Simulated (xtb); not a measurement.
**C4H14N2Sn (SnMe2(NHMe)2): GFN2-xTB**

Wanted: a structure relaxation of C4H14N2Sn (SnMe2(NHMe)2). 

The calculation is run with xtb 6.7.1 later snapshot.

2 further runs of the same task are left out: 2 set aside as unsound or not needed.

**1. The structure to begin with**

C4H14N2Sn has 21 atoms, charge 0, and is taken as a singlet. SMILES: `C[NH][Sn]([CH3])([CH3])[NH]C`. All atoms were displaced at random from a relaxed shape. The run starts from this shape.

Some bond lengths: Sn1–C2 2.319 Å, Sn1–C6 2.124 Å, Sn1–N10 2.008 Å, N10–C11 1.470 Å, Sn1–N16 2.166 Å, N16–C17 1.440 Å, C2–H3 1.039 Å, C2–H4 1.056 Å, C2–H5 1.119 Å, C6–H7 1.164 Å, C6–H8 1.080 Å, C6–H9 1.157 Å, N10–H12 1.044 Å, C11–H13 1.138 Å, C11–H14 1.025 Å, C11–H15 1.143 Å. Some angles: C2–Sn1–C6 110.4°, C2–Sn1–N10 119.4°, C2–Sn1–N16 99.0°, C6–Sn1–N10 109.6°, C6–Sn1–N16 104.3°, N10–Sn1–N16 112.7°, Sn1–N10–C11 116.6°, Sn1–N16–C17 115.2°, Sn1–C2–H3 105.6°, Sn1–C2–H4 110.0°.

**2. A structure relaxation at GFN2-xTB**

Contents of xtb.inp:

```
$opt
   hessian=lindh-d2
$end
```

Contents of mol.coord:

```
$coord
      0.912983382590      0.203599092667      0.557922741035  sn
      0.817325446162     -0.109641909751      4.927423075439  c
      1.927652927947      1.369673495129      5.586370575096  h
      1.375210392674     -1.939879455973      5.494284221043  h
     -1.171365635611      0.314563810705      5.505187940782  h
      4.696366262181      0.040156680148     -0.774901094664  c
      4.858977195205      0.849923221812     -2.813367562559  h
      5.682482045795     -1.745105384308     -0.712086598281  h
      6.060294989891      1.503182645834      0.108526971337  h
     -0.917877773253      3.057217821681     -1.146477942549  n
     -3.592180390301      3.393475688297     -0.477760558828  c
      0.161873939835      4.706211735291     -1.215018309089  h
     -4.307933057264      4.765643621910     -1.971456779516  h
     -4.714280865843      1.824719545939     -0.307685207612  h
     -3.820043566409      4.604374394434      1.296314326971  h
     -0.649820122475     -3.460749938333     -0.380742019590  n
     -1.238545399341     -3.831192950544     -3.010749456276  c
     -2.329503188349     -3.790091407333      0.556524343702  h
     -2.506268170046     -2.907097978341     -3.710269375829  h
      0.489098915576     -3.442268416835     -4.028423666171  h
     -1.543717271207     -5.749699604048     -3.498279899168  h
$end
```

On the command line:

```console
$ xtb -I xtb.inp --gfn 2 -o normal -c 0 -P 1 -- mol.coord > xtb.out 2> xtb.err
```

Output:

```text
* xtb version 6.7.1
[...]
          :  # basis functions                  48          :
[...]
          :  # electrons                        44          :
[...]
          :  Hamiltonian                  GFN2-xTB          :
[...]
          :  net charge                          0          :
          :  unpaired electrons                  0          :
[...]
   *** convergence criteria satisfied after 15 iterations ***
[...]
   *** GEOMETRY OPTIMIZATION CONVERGED AFTER 11 ITERATIONS ***
[...]
   *** convergence criteria satisfied after 3 iterations ***
[...]
         ::                     SUMMARY                     ::
         :::::::::::::::::::::::::::::::::::::::::::::::::::::
         :: total energy             -23.563818665872 Eh    ::
         :: gradient norm              0.000766876843 Eh/a0 ::
         :: HOMO-LUMO gap              3.146407685276 eV    ::
         ::.................................................::
         :: SCC energy               -23.840966382117 Eh    ::
         :: -> isotropic ES            0.029687977457 Eh    ::
         :: -> anisotropic ES          0.007213044131 Eh    ::
         :: -> anisotropic XC          0.019721223011 Eh    ::
         :: -> dispersion             -0.013828866040 Eh    ::
         :: repulsion energy           0.277147716245 Eh    ::
         :: add. restraining           0.000000000000 Eh    ::
         :: total charge              -0.000000000000 e     ::
         :::::::::::::::::::::::::::::::::::::::::::::::::::::
[...]
        22        2.0000           -0.3492709              -9.5041 (HOMO)
        23                         -0.2336425              -6.3577 (LUMO)
[...]
     #   Z          covCN         q      C6AA      α(0)
     1  50          3.500     0.240   324.975    33.021
     2   6          3.643    -0.151    23.821     7.016
     3   1          0.926     0.043     2.405     2.425
     4   1          0.926     0.059     2.210     2.325
     5   1          0.925     0.051     2.311     2.378
     6   6          3.650    -0.147    23.699     6.993
     7   1          0.926     0.061     2.184     2.311
     8   1          0.926     0.054     2.266     2.354
     9   1          0.926     0.046     2.365     2.405
    10   7          2.585    -0.326    28.406     7.916
    11   6          3.723    -0.010    20.871     6.524
    12   1          0.864     0.139     1.480     1.905
    13   1          0.924     0.030     2.582     2.513
    14   1          0.925     0.025     2.655     2.548
[...]
     #   Z sym  total        # sym  WBO       # sym  WBO       # sym  WBO
 ---------------------------------------------------------------------------
     1  50      3.074 --    16      0.840    10      0.805     6      0.700
                             2      0.666
     2   6      3.983 --     3      0.981     4      0.975     5      0.974
                             1      0.666     6      0.132    10      0.128
                            16      0.105
     3   1      0.998 --     2      0.981
     4   1      0.996 --     2      0.975
     5   1      0.997 --     2      0.974
     6   6      3.985 --     9      0.980     8      0.979     7      0.973
                             1      0.700     2      0.132    10      0.101
     7   1      0.996 --     6      0.973
     8   1      0.997 --     6      0.979
     9   1      0.998 --     6      0.980
[...]
molecular dipole:
                 x           y           z       tot (Debye)
 q only:        0.327       0.120       0.335
   full:        0.009       0.453       0.487       1.690
molecular quadrupole (traceless):
[...]
          | TOTAL ENERGY              -23.563818665872 Eh   |
          | GRADIENT NORM               0.000766876843 Eh/α |
          | HOMO-LUMO GAP               3.146407685276 eV   |
           -------------------------------------------------
[...]
```

Standard error:

```text
normal termination of xtb
```

It took 0.13 s on 1 thread of Arm Neoverse V2, shared host.

Steps, from the record of the run:

| step | energy from the first frame kept (eV) |
| --- | --- |
| 0 | 0.0000 |
| 1 | -1.5524 |
| 2 | -1.7506 |
| 3 | -1.7624 |
| 4 | -1.7650 |
| 5 | -1.7667 |
| 6 | -1.7670 |
| 7 | -1.7673 |
| 8 | -1.7675 |
| 9 | -1.7677 |
| 10 | -1.7678 |

After the run. Some bond lengths: Sn1–C2 2.214 Å, Sn1–C6 2.185 Å, Sn1–N10 2.092 Å, N10–C11 1.448 Å, Sn1–N16 2.057 Å, N16–C17 1.451 Å, C2–H3 1.084 Å, C2–H4 1.083 Å, C2–H5 1.085 Å, C6–H7 1.084 Å, C6–H8 1.083 Å, C6–H9 1.084 Å, N10–H12 1.014 Å, C11–H13 1.092 Å, C11–H14 1.089 Å, C11–H15 1.096 Å. Some angles: C2–Sn1–C6 116.0°, C2–Sn1–N10 117.6°, C2–Sn1–N16 104.5°, C6–Sn1–N10 104.3°, C6–Sn1–N16 106.0°, N10–Sn1–N16 107.6°, Sn1–N10–C11 121.2°, Sn1–N16–C17 119.8°, Sn1–C2–H3 109.9°, Sn1–C2–H4 108.9°.

**3. Outcome**

Level: GFN2-xTB.

| quantity | value |
| --- | --- |
| total energy at the end | -23.56382 Eh |
| dipole moment | 1.69 D |
| HOMO energy | -9.50 eV |
| LUMO energy | -6.36 eV |
| HOMO–LUMO gap | 3.15 eV |
| dispersion energy | -36.31 kJ/mol |
| mean polarisability (D4 model) | 109.3 bohr³ |

What this shows: At the final geometry: Some bond lengths: Sn1–C2 2.214 Å, Sn1–C6 2.185 Å, Sn1–N10 2.092 Å, N10–C11 1.448 Å, Sn1–N16 2.057 Å, N16–C17 1.451 Å, C2–H3 1.084 Å, C2–H4 1.083 Å, C2–H5 1.085 Å, C6–H7 1.084 Å, C6–H8 1.083 Å, C6–H9 1.084 Å, N10–H12 1.014 Å, C11–H13 1.092 Å, C11–H14 1.089 Å, C11–H15 1.096 Å. Some angles: C2–Sn1–C6 116.0°, C2–Sn1–N10 117.6°, C2–Sn1–N16 104.5°, C6–Sn1–N10 104.3°, C6–Sn1–N16 106.0°, N10–Sn1–N16 107.6°, Sn1–N10–C11 121.2°, Sn1–N16–C17 119.8°, Sn1–C2–H3 109.9°, Sn1–C2–H4 108.9°. The optimisation took 11 steps and changed the energy by -1.768 eV. Mulliken charges run from -0.33 on N10 to +0.24 on Sn1.
